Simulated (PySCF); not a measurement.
**C2H7BFN (SMILES F[BH-]1CC[NH2+]1) at M06-2X/def2-SVP (density fitting with cc-pvqz-jkfit)**

What is the vertical ionisation energy of C2H7BFN at M06-2X/def2-SVP (density fitting with cc-pvqz-jkfit)? Input form: a Python script.

The results are computed with PySCF 2.14.0.

2 further runs of the same task are left out: 2 set aside as unsound or not needed.

## Step 1: The structure to begin with

C2H7BFN has 12 atoms, charge 0, and is taken as a singlet. SMILES: `F[BH-]1CC[NH2+]1`. Geometry: relaxed at GFN2-xTB.

Bond lengths: F1–B2 1.375 Å, B2–C3 1.636 Å, C3–C4 1.527 Å, B2–N5 1.693 Å, C4–N5 1.480 Å, B2–H6 1.183 Å, C3–H7 1.085 Å, C3–H8 1.087 Å, C4–H9 1.089 Å, C4–H10 1.093 Å, N5–H11 1.016 Å, N5–H12 1.015 Å. Some angles: F1–B2–C3 117.2°, F1–B2–N5 105.7°, C3–B2–N5 84.3°, B2–C3–C4 88.4°, C3–C4–N5 96.0°, B2–N5–C4 87.9°, F1–B2–H6 113.2°, C3–B2–H6 120.5°, N5–B2–H6 110.4°, B2–C3–H7 119.1°.

## Step 2: A single-point energy at M06-2X/def2-SVP (density fitting with cc-pvqz-jkfit)

The input, mol.xyz:

```xyz
12
C2H7BFN
F     -1.832320    -1.232530    -0.319870
B     -1.150770    -0.147360     0.179550
C      0.214830    -0.447700     1.028720
C      0.993770     0.327600    -0.031660
N     -0.083680     0.327260    -1.045930
H     -1.859700     0.751260     0.480160
H      0.314010    -0.039930     2.029420
H      0.503290    -1.495320     1.058800
H      1.193360     1.352360     0.279550
H      1.921240    -0.120470    -0.396190
H     -0.006560    -0.458470    -1.684630
H     -0.207460     1.183300    -1.577900
```

The input, input.py:

```python
from pyscf import gto, dft

mol = gto.Mole()
mol.atom = 'mol.xyz'
mol.charge = 0
mol.basis = 'def2-svp'
mol.verbose = 3
mol.max_memory = 1860
mol.spin = 0
mol.build()

myscf = dft.RKS(mol, xc='m06-2x')
myscf = myscf.density_fit(auxbasis='cc-pvqz-jkfit')
myscf.conv_tol = 1e-10
myscf.grids.level = 4
myscf.kernel()
if not myscf.converged:
    myscf = myscf.newton().run(myscf.mo_coeff, myscf.mo_occ)

e_final = myscf.e_tot
print('E = %.10f Eh' % e_final)
```

Command:

```
$ OMP_NUM_THREADS=1 python input.py
```

The log of the run:

```text
converged SCF energy = -259.61526542214
E = -259.6152654221 Eh
```

Wall time 48 s (1 thread of Arm Neoverse V1, shared host); peak memory 0.52 GiB.

## Step 3: The doublet cation, same level

The input, run.py:

```python
from pyscf import gto, dft

mol = gto.M(
    atom='''
F   -1.832320  -1.232530  -0.319870
B   -1.150770  -0.147360   0.179550
C    0.214830  -0.447700   1.028720
C    0.993770   0.327600  -0.031660
N   -0.083680   0.327260  -1.045930
H   -1.859700   0.751260   0.480160
H    0.314010  -0.039930   2.029420
H    0.503290  -1.495320   1.058800
H    1.193360   1.352360   0.279550
H    1.921240  -0.120470  -0.396190
H   -0.006560  -0.458470  -1.684630
H   -0.207460   1.183300  -1.577900
''',
    spin=1,
    charge=1,
    verbose=3,
    max_memory=1860,
    basis='def2-svp',
)

ks = dft.UKS(mol)
ks.xc = 'm06-2x'
ks = ks.density_fit(auxbasis='cc-pvqz-jkfit')
ks.conv_tol = 1e-10
ks.grids.level = 4
ks.kernel()
if not ks.converged:
    ks = ks.newton().run(ks.mo_coeff, ks.mo_occ)

energy = ks.e_tot
print('Final energy', energy)
```

Command:

```
$ OMP_NUM_THREADS=1 python run.py
```

The log of the run:

```text
WARN: HOMO -0.318218917394035 >= LUMO -0.318218917394033

converged SCF energy = -259.25771435583  <S^2> = 0.75548661  2S+1 = 2.0054791
Final energy -259.25771435582976
```

Run time: 2.2 min. Hardware: 1 thread of Arm Neoverse V1, shared host; peak memory 0.58 GiB.

## Step 4: Results

At M06-2X/def2-SVP (density fitting with cc-pvqz-jkfit):

```
                                          quantity          value
                     singlet C2H7BFN: total energy  -259.61527 Eh
                    singlet C2H7BFN: dipole moment         4.76 D
                      singlet C2H7BFN: HOMO energy       -8.48 eV
                      singlet C2H7BFN: LUMO energy        1.77 eV
                    singlet C2H7BFN: HOMO–LUMO gap       10.25 eV
                      doublet cation: total energy  -259.25771 Eh
doublet cation: HOMO energy (highest over α and β)      -16.40 eV
 doublet cation: LUMO energy (lowest over α and β)      -11.03 eV
                              doublet cation: ⟨S²⟩          0.755
vertical ionisation energy (to the doublet cation)       9.729 eV
```

In words: The vertical ionisation energy comes to 9.73 eV (224 kcal/mol). The negative HOMO energy of the first species, 8.48 eV, lies 1.25 eV below that difference.
